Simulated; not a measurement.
# TiSn6S8: the cost of one run

Program: an electronic-structure code. Level of theory: DFT PBE, scalar-relativistic, plane waves, PAW. These are calculated values, not measurements.

2 further runs of the same task are left out: 1 that didn't finish, 1 set aside as unsound or not needed.

## Step 1: The structure to begin with

Symmetry: Pnma, No. 62, orthorhombic system. Conventional cell: a = 11.447 Å, b = 4.022 Å, c = 4.457 Å, α = 90.00°, β = 90.00°, γ = 90.00°. Sn (site symmetry m) has 3 S at 2.66 to 2.68 Å in its first shell of neighbours. S (site symmetry m) is surrounded by 3 Sn at 2.66 to 2.68 Å.

Structure file:

```
Sn S
1.0
    11.44744    0.00000    0.00000
     0.00000    4.02226    0.00000
     0.00000    0.00000    4.45657
Sn S
4 4
Direct
  0.62153 0.25000 0.36950
  0.37847 0.75000 0.63050
  0.87847 0.75000 0.86950
  0.12153 0.25000 0.13050
  0.34985 0.25000 0.02261
  0.65015 0.75000 0.97739
  0.15015 0.75000 0.52261
  0.84985 0.25000 0.47739
```

It goes back to an entry of the Materials Project.

This cell was relaxed beforehand with the same method: volume 25.65 Å³/atom, gap on the mesh 1.05 eV.

## Step 2: Relaxing the first end

The supercell's rows are 0 1 -1; 0 1 1; 1 0 0 in vectors of the relaxed cell. Atom 1 is the Ti that will move.

Contents of input.yaml:

```yaml
crystal:
  lattice:
    - [0.0, 4.0222570507, -4.4565669463]
    - [0.0, 4.0222570507, 4.4565669463]
    - [11.4474430525, 0.0, 0.0]
  atoms:
    - { symbol: Ti, position: [0.940252421, 0.309747579, 0.6215252354] }
    - { symbol: Sn, position: [0.440252421, 0.809747579, 0.6215252354] }
    - { symbol: Sn, position: [0.059747579, 0.690252421, 0.3784747646] }
    - { symbol: Sn, position: [0.940252421, 0.809747579, 0.8784747646] }
    - { symbol: Sn, position: [0.440252421, 0.309747579, 0.8784747646] }
    - { symbol: Sn, position: [0.059747579, 0.190252421, 0.1215252354] }
    - { symbol: Sn, position: [0.559747579, 0.690252421, 0.1215252354] }
    - { symbol: S, position: [0.1136952592, 0.1363047408, 0.3498526925] }
    - { symbol: S, position: [0.6136952592, 0.6363047408, 0.3498526925] }
    - { symbol: S, position: [0.8863047408, 0.8636952592, 0.6501473075] }
    - { symbol: S, position: [0.3863047408, 0.3636952592, 0.6501473075] }
    - { symbol: S, position: [0.1136952592, 0.6363047408, 0.1501473075] }
    - { symbol: S, position: [0.6136952592, 0.1363047408, 0.1501473075] }
    - { symbol: S, position: [0.8863047408, 0.3636952592, 0.8498526925] }
    - { symbol: S, position: [0.3863047408, 0.8636952592, 0.8498526925] }
basis:
  ecutwfc: 420
  xc_grid: 2
kpoints:
  mp_grid: { grid: [3, 3, 2], shift: [0.0, 0.0, 0.5] }
hamiltonian:
  xc: pbe
scf:
  occupations: { method: gaussian, width: 0.02 }
output:
  forces: true
  stress: false
  eigenvalues: true
  write_density: true
  write_potential: true
  elf: true
  volumetric_format: npy
relax:
  adjacent_minimum: "off"
  f_tol: 0.02
  max_steps: 60
```

Run with:

```sh
> dft run input.yaml --threads 4 --pin off --max-ram 10240MiB --backend cpu --events-out ev --progress --plain --runs-dir out
```

Q: Estimate wall time and peak memory on 4 threads of Arm Neoverse V1, shared host.

About 5.5 min, with a peak of 1.1 GiB.
